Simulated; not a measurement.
# Alloy of GaAs and GaP (14 of 32 As sites exchanged), 64 atoms

How does this alloy cell relax, and what gap do PBEsol and HSE06 give?

Program: an electronic-structure code, PAW, plane waves. These are calculated values, not measurements.

## 1. The starting cell

64 atoms (32 Ga, 14 P, 18 As); a = 11.125 Å, b = 11.125 Å, c = 11.125 Å, α = 90.00°, β = 90.00°, γ = 90.00°. All atoms were shaken off their sites by about 0.02 Å along each axis; atoms next to an added one may be pushed further to make room.

Plan of the steps: (2) PBEsol cell relaxation at the single k point (¼, ¼, ¼), on 1 × NVIDIA GB300 Max-Q with 8 threads of Arm Neoverse-V2; (3) HSE06 single point at the Γ point alone, on 1 × NVIDIA GB300 Max-Q with 8 threads of Arm Neoverse-V2.

## 2. Relaxing cell and atoms with PBEsol

File in.yaml:

```yaml
crystal:
  lattice:
    - [11.125069, 0.000000, 0.000000]
    - [0.000000, 11.125069, 0.000000]
    - [0.000000, 0.000000, 11.125069]
  atoms:
    - { symbol: Ga, position: [0.998582, 0.002748, 0.999676] }
    - { symbol: Ga, position: [0.000063, 0.999640, 0.497652] }
    - { symbol: Ga, position: [0.001718, 0.498368, 0.002831] }
    - { symbol: Ga, position: [0.001117, 0.497476, 0.500251] }
    - { symbol: Ga, position: [0.498564, 0.000193, 0.999964] }
    - { symbol: Ga, position: [0.500760, 0.998327, 0.502749] }
    - { symbol: Ga, position: [0.502029, 0.498795, 0.000017] }
    - { symbol: Ga, position: [0.499855, 0.500583, 0.500671] }
    - { symbol: Ga, position: [0.250043, 0.253056, 0.002108] }
    - { symbol: Ga, position: [0.246864, 0.250833, 0.502279] }
    - { symbol: Ga, position: [0.250094, 0.750525, 0.997667] }
    - { symbol: Ga, position: [0.248898, 0.749756, 0.499540] }
    - { symbol: Ga, position: [0.753881, 0.247493, 0.999409] }
    - { symbol: Ga, position: [0.750635, 0.248234, 0.497891] }
    - { symbol: Ga, position: [0.751062, 0.750155, 0.999084] }
    - { symbol: Ga, position: [0.750382, 0.750543, 0.498190] }
    - { symbol: Ga, position: [0.250764, 0.000952, 0.249573] }
    - { symbol: Ga, position: [0.253835, 0.998851, 0.748337] }
    - { symbol: Ga, position: [0.250177, 0.497895, 0.247127] }
    - { symbol: Ga, position: [0.250220, 0.503702, 0.751354] }
    - { symbol: Ga, position: [0.750042, 0.998510, 0.254000] }
    - { symbol: Ga, position: [0.753286, 0.999229, 0.748935] }
    - { symbol: Ga, position: [0.747259, 0.498933, 0.250196] }
    - { symbol: Ga, position: [0.754162, 0.502603, 0.750312] }
    - { symbol: Ga, position: [0.003857, 0.250628, 0.248189] }
    - { symbol: Ga, position: [0.999070, 0.247085, 0.750831] }
    - { symbol: Ga, position: [0.003010, 0.753225, 0.245947] }
    - { symbol: Ga, position: [0.998995, 0.748748, 0.749256] }
    - { symbol: Ga, position: [0.500250, 0.246849, 0.251237] }
    - { symbol: Ga, position: [0.499204, 0.251947, 0.749431] }
    - { symbol: Ga, position: [0.501191, 0.750314, 0.249603] }
    - { symbol: Ga, position: [0.501855, 0.749360, 0.745700] }
    - { symbol: P, position: [0.125820, 0.122577, 0.125918] }
    - { symbol: P, position: [0.123984, 0.622616, 0.122880] }
    - { symbol: P, position: [0.121407, 0.625381, 0.624478] }
    - { symbol: P, position: [0.876012, 0.374146, 0.629021] }
    - { symbol: P, position: [0.876183, 0.873856, 0.625434] }
    - { symbol: P, position: [0.375817, 0.123812, 0.872811] }
    - { symbol: P, position: [0.377442, 0.626256, 0.376286] }
    - { symbol: P, position: [0.876945, 0.125301, 0.377453] }
    - { symbol: P, position: [0.876559, 0.624045, 0.372481] }
    - { symbol: P, position: [0.872657, 0.628620, 0.874754] }
    - { symbol: P, position: [0.122133, 0.375621, 0.377557] }
    - { symbol: P, position: [0.124135, 0.872725, 0.373497] }
    - { symbol: P, position: [0.623642, 0.375365, 0.374907] }
    - { symbol: P, position: [0.625487, 0.873134, 0.374493] }
    - { symbol: As, position: [0.126425, 0.124859, 0.622585] }
    - { symbol: As, position: [0.626095, 0.123175, 0.124042] }
    - { symbol: As, position: [0.624171, 0.120065, 0.624297] }
    - { symbol: As, position: [0.625430, 0.622011, 0.124006] }
    - { symbol: As, position: [0.624043, 0.625841, 0.622386] }
    - { symbol: As, position: [0.375309, 0.371765, 0.123874] }
    - { symbol: As, position: [0.375781, 0.374885, 0.621755] }
    - { symbol: As, position: [0.371401, 0.874439, 0.126924] }
    - { symbol: As, position: [0.373809, 0.875349, 0.625013] }
    - { symbol: As, position: [0.875363, 0.373048, 0.124909] }
    - { symbol: As, position: [0.875129, 0.874920, 0.125782] }
    - { symbol: As, position: [0.377351, 0.125942, 0.378767] }
    - { symbol: As, position: [0.378581, 0.627053, 0.873466] }
    - { symbol: As, position: [0.874852, 0.126706, 0.872489] }
    - { symbol: As, position: [0.125216, 0.373403, 0.873175] }
    - { symbol: As, position: [0.123537, 0.873883, 0.876400] }
    - { symbol: As, position: [0.623384, 0.375071, 0.877601] }
    - { symbol: As, position: [0.626716, 0.871450, 0.874512] }
  symmetry: { detect: false }
kpoints:
  mp_grid: { grid: [1, 1, 1], shift: [0.25, 0.25, 0.25] }
hamiltonian:
  xc: pbesol
scf:
  occupations: { method: fermi_dirac, width: 0.01 }
relax:
  f_tol: 0.03
  max_steps: 80
  escape_saddle: false
  adjacent_minimum: "off"
  cell: { fix: [shape] }
output:
  forces: true
  eigenvalues: true
  populations: true
```

Run with:

```console
$ dft run in.yaml --threads 8 --pin off --max-ram 118750MiB --runs-dir r --events-out ev --progress --plain --backend cuda --devices 0,
```

Only the run's report was kept, not its log:

```tsv
item	value
plane waves	26961
k points	1
bands	454
electrons	756
SCF iterations of the last step	4
free energy (eV)	-216799.7627
E at zero smearing (eV)	-216799.7627
Fermi energy (eV)	8.216
largest force (eV/Å)	0.008 on atom 36
pressure (GPa)	0.00
```

It took 8.5 s on 1 × NVIDIA GB300 Max-Q with 8 threads of Arm Neoverse-V2, shared host; peak host memory 2.2 GiB.

Step by step (solves on a freshly chosen basis count as rows, and their energies jump a little):

```tsv
accepted step	energy change (eV)	largest force component (eV/Å)	SCF cycles	pressure (GPa)
1	0.000	1.261	9	0.17
2	-0.962	0.323	7	-0.08
3	-1.014	0.031	5	0.00
4	-1.015	0.007	6	0.00
5	-1.015	0.007	4	0.00
```

Largest shifts, less the median shift:

```tsv
atom	shift (Å)	dx	dy	dz
Ga27	0.122	0.000	-0.086	0.087
Ga11	0.103	-0.043	-0.052	0.078
Ga9	0.100	-0.007	-0.099	-0.007
Ga23	0.100	0.057	0.015	0.081
Ga26	0.098	-0.025	0.072	-0.062
Ga29	0.093	0.042	0.078	0.030
Ga19	0.092	-0.042	0.049	0.066
P36	0.089	0.006	0.026	-0.085
```

|  | before | after | change |
| --- | --- | --- | --- |
| a (Å) | 11.125 | 11.121 | -0.03 % |
| b (Å) | 11.125 | 11.121 | -0.03 % |
| c (Å) | 11.125 | 11.121 | -0.03 % |
| volume (Å³/atom) | 21.514 | 21.493 | -0.10 % |

Bonds in the relaxed cell, counted within a distance cut:

```tsv
pair	count	mean (Å)	spread (Å)	least	most
As–Ga	72	2.436	0.008	2.421	2.458
Ga–P	56	2.372	0.009	2.355	2.393
```

Top filled level 7.458 eV, lowest empty level 8.969 eV: 1.51 eV apart at the single k point (¼, ¼, ¼). This point lies off Γ, so the spacing can exceed the gap by much.

## 3. HSE06 single point

File in.yaml:

```yaml
crystal:
  lattice:
    - [11.121452, 0.000000, 0.000000]
    - [0.000000, 11.121452, 0.000000]
    - [0.000000, 0.000000, 11.121452]
  atoms:
    - { symbol: Ga, position: [0.003459, 0.002909, 0.003933] }
    - { symbol: Ga, position: [0.997466, 0.995330, 0.496722] }
    - { symbol: Ga, position: [0.001042, 0.506118, 0.001105] }
    - { symbol: Ga, position: [0.999869, 0.499837, 0.499103] }
    - { symbol: Ga, position: [0.497464, 0.001912, 0.998145] }
    - { symbol: Ga, position: [0.503533, 0.996246, 0.496173] }
    - { symbol: Ga, position: [0.500099, 0.499429, 0.000499] }
    - { symbol: Ga, position: [0.500638, 0.499733, 0.493856] }
    - { symbol: Ga, position: [0.249290, 0.244208, 0.001322] }
    - { symbol: Ga, position: [0.246257, 0.253136, 0.495630] }
    - { symbol: Ga, position: [0.246150, 0.745960, 0.004545] }
    - { symbol: Ga, position: [0.245870, 0.746745, 0.496620] }
    - { symbol: Ga, position: [0.751260, 0.249678, 0.000909] }
    - { symbol: Ga, position: [0.754323, 0.253504, 0.497175] }
    - { symbol: Ga, position: [0.754392, 0.746707, 0.997261] }
    - { symbol: Ga, position: [0.754767, 0.751881, 0.496165] }
    - { symbol: Ga, position: [0.243242, 0.998693, 0.250902] }
    - { symbol: Ga, position: [0.252720, 0.002453, 0.751849] }
    - { symbol: Ga, position: [0.246282, 0.502375, 0.252933] }
    - { symbol: Ga, position: [0.245988, 0.503405, 0.745060] }
    - { symbol: Ga, position: [0.751023, 0.999151, 0.256156] }
    - { symbol: Ga, position: [0.755273, 0.995680, 0.744801] }
    - { symbol: Ga, position: [0.752263, 0.500337, 0.257307] }
    - { symbol: Ga, position: [0.757461, 0.499462, 0.747923] }
    - { symbol: Ga, position: [0.003824, 0.247121, 0.253260] }
    - { symbol: Ga, position: [0.996766, 0.253667, 0.745135] }
    - { symbol: Ga, position: [0.002930, 0.745562, 0.253622] }
    - { symbol: Ga, position: [0.997789, 0.747207, 0.744652] }
    - { symbol: Ga, position: [0.503967, 0.253899, 0.253761] }
    - { symbol: Ga, position: [0.496975, 0.246745, 0.751740] }
    - { symbol: Ga, position: [0.500281, 0.750673, 0.256502] }
    - { symbol: Ga, position: [0.500483, 0.748643, 0.748660] }
    - { symbol: P, position: [0.125131, 0.124568, 0.127363] }
    - { symbol: P, position: [0.123965, 0.624204, 0.128222] }
    - { symbol: P, position: [0.122167, 0.624652, 0.621172] }
    - { symbol: P, position: [0.876452, 0.376558, 0.621253] }
    - { symbol: P, position: [0.876550, 0.872223, 0.621278] }
    - { symbol: P, position: [0.373984, 0.124628, 0.876019] }
    - { symbol: P, position: [0.373291, 0.624581, 0.374869] }
    - { symbol: P, position: [0.876603, 0.124555, 0.375783] }
    - { symbol: P, position: [0.877499, 0.624570, 0.376588] }
    - { symbol: P, position: [0.877628, 0.624659, 0.872502] }
    - { symbol: P, position: [0.122886, 0.376770, 0.374594] }
    - { symbol: P, position: [0.122911, 0.872477, 0.374728] }
    - { symbol: P, position: [0.627663, 0.375870, 0.376041] }
    - { symbol: P, position: [0.627688, 0.873289, 0.375738] }
    - { symbol: As, position: [0.123241, 0.124412, 0.622340] }
    - { symbol: As, position: [0.625485, 0.124152, 0.127171] }
    - { symbol: As, position: [0.627227, 0.124761, 0.622713] }
    - { symbol: As, position: [0.626501, 0.624700, 0.127859] }
    - { symbol: As, position: [0.628247, 0.624336, 0.621639] }
    - { symbol: As, position: [0.373034, 0.374804, 0.127002] }
    - { symbol: As, position: [0.374156, 0.375438, 0.622624] }
    - { symbol: As, position: [0.373249, 0.874443, 0.126910] }
    - { symbol: As, position: [0.373968, 0.873428, 0.622355] }
    - { symbol: As, position: [0.877423, 0.375614, 0.127693] }
    - { symbol: As, position: [0.877196, 0.873339, 0.127748] }
    - { symbol: As, position: [0.374355, 0.124426, 0.373766] }
    - { symbol: As, position: [0.372906, 0.624365, 0.874807] }
    - { symbol: As, position: [0.876409, 0.124490, 0.873496] }
    - { symbol: As, position: [0.124302, 0.375398, 0.874776] }
    - { symbol: As, position: [0.124067, 0.873350, 0.874662] }
    - { symbol: As, position: [0.626615, 0.374812, 0.873153] }
    - { symbol: As, position: [0.626596, 0.874598, 0.873671] }
kpoints:
  mp_grid: { grid: [1, 1, 1] }
hamiltonian:
  xc: hse06
scf:
  occupations: { method: fermi_dirac, width: 0.01 }
output:
  forces: true
  eigenvalues: true
  populations: true
  eigenstates: { kpoints: [[0, 0, 0]], e_range: [-6.0, 6.0], localisation: true }
```

Run with:

```console
$ dft run in.yaml --threads 8 --pin off --max-ram 118750MiB --runs-dir r --events-out ev --progress --plain --backend cuda --devices 0,
```

The log of this run was not kept. Its report gave:

```tsv
item	value
plane waves	26961
k points	1
bands	454
electrons	756
SCF iterations	24
outer exchange loops	3
free energy (eV)	-219112.0168
E at zero smearing (eV)	-219112.0168
Fermi energy (eV)	8.401
largest force (eV/Å)	0.087 on atom 1
```

Run time: 40 s. Hardware: 1 × NVIDIA GB300 Max-Q with 8 threads of Arm Neoverse-V2, shared host; peak host memory 5 GiB.

At the Γ point alone the filled levels end at 7.403 eV and the empty ones begin at 9.392 eV, a spacing of 1.99 eV.

The states next to the gap (eigenstates.tsv), from the top filled level:

```tsv
level (eV)	spin	filling	atoms sharing it	main element	its share	largest atom
-0.02	both	2.00	49.5	As	0.47	–
0.00	both	2.00	48.5	As	0.49	–
0.00	both	2.00	48.0	As	0.49	–
1.99	both	0.00	45.0	Ga	0.56	–
2.05	both	0.00	59.2	Ga	0.62	–
2.06	both	0.00	54.1	Ga	0.53	–
2.08	both	0.00	55.0	Ga	0.54	–
2.08	both	0.00	54.0	Ga	0.54	–
```

Forces by HSE06 reach 0.09 eV/Å at most on these atoms (on Ga1).

## 4. What came out

| level | time | k points | top filled to lowest empty (eV) |
| --- | --- | --- | --- |
| PBEsol, relaxation | 8.5 s (GPU) | (¼, ¼, ¼) | 1.51 |
| HSE06 | 40 s (GPU) | Γ | 1.99 |

| quantity | value |
| --- | --- |
| relaxation | 5 recorded steps, 1.02 eV gained |
| largest shift | 0.12 Å (Ga27) |
| relaxed cell | a = 11.121 Å, b = 11.121 Å, c = 11.121 Å, α = 90.00°, β = 90.00°, γ = 90.00° |
| mean bonds | As–Ga 2.436, Ga–P 2.372 Å |

**What this shows.** The relaxation lowers the energy by 1.02 eV; the largest shift is 0.12 Å (Ga27), while the volume changes by -0.1 %. Part of this undoes the random shake of the start. The mean lengths of the listed bonds run from Ga–P 2.37 Å to As–Ga 2.44 Å. The relaxation ran on other k points, so part of any difference from the later rows can come from the mesh. No spin–orbit coupling is included; with elements this heavy it would shift the edges. With one k point the spacing samples only the states that fold onto it, so it can exceed the gap over the zone.
